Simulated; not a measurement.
# GaAs: the cost of one run

Code: an electronic-structure code. PAW datasets, plane waves. Note: simulated data, non-magnetic, for a generated structure that need not be the stable one.

### Step 1. The cell

The unstrained cell was relaxed with r2SCAN; in each strained cell the atoms were relaxed again with r2SCAN. Names of k-points are those of the unstrained zone, where strain can split equivalent points. First state: -3.0 % strain along x alone.

It is orthorhombic, Cmc2_1 (No. 36); conventional cell a = 3.875 Å, b = 6.918 Å, c = 6.585 Å, 22.06 Å³ an atom. Ga has 4 As at 2.42–2.45 Å; As has 4 Ga at 2.42–2.45 Å.

The structure in full:

Space group Cmc2_1 (No. 36). a = 3.875 Å, b = 6.918 Å, c = 6.585 Å, α = 90.00°, β = 90.00°, γ = 90.00°
```json
{"atom": "Ga", "site": "4a", "symmetry": "m..", "x": "0.0000", "y": "0.3328", "z": "0.0017"}
{"atom": "As", "site": "4a", "symmetry": "m..", "x": "0.0000", "y": "0.3371", "z": "0.3733"}
```

From earlier runs on the unstrained cell: PBE 0.47 eV, r2SCAN 0.97 eV, HSE06 1.35 eV; a = 3.994 Å, c = 6.585 Å.

### Step 2. -3.0 % strain along x alone: PBE

input.yaml reads:

```yaml
crystal:
  lattice:
    - [3.8745606541, 0.0, 0.0]
    - [-1.937280327, 3.4592453144, 0.0]
    - [0.0, 0.0, 6.5845663695]
  atoms:
    - { symbol: Ga, position: [0.3328119264, 0.6656238529, 0.0016566588] }
    - { symbol: Ga, position: [0.6671880736, 0.3343761471, 0.5016566588] }
    - { symbol: As, position: [0.3370966713, 0.6741933427, 0.3733433412] }
    - { symbol: As, position: [0.6629033287, 0.3258066573, 0.8733433412] }
kpoints:
  mp_grid: { grid: [12, 12, 4] }
  band_path:
    path:
      - [0.0, 0.0, 0.0]
      - [0.5, 0.0, 0.0]
      - [0.3333333333, 0.3333333333, 0.0]
      - [0.0, 0.0, 0.5]
      - [0.5, 0.0, 0.5]
      - [0.3333333333, 0.3333333333, 0.5]
    npoints: 1
hamiltonian:
  xc: pbe
scf:
  occupations: { method: fermi_dirac, width: 0.02 }
  n_extra_bands: 5
output:
  forces: true
  stress: true
  eigenvalues: true
```

Command:

```sh
> dft run input.yaml --threads 2 --pin off --max-ram 2211MiB --backend cpu --events-out ev --progress --plain --runs-dir out
```

**Question.** How long does this run take on 2 threads of Intel Xeon Platinum 8259CL at 2.50GHz (Skylake/Cascade Lake), shared host, and how much memory does it need?

About 17 s, with a peak of 0.59 GiB.
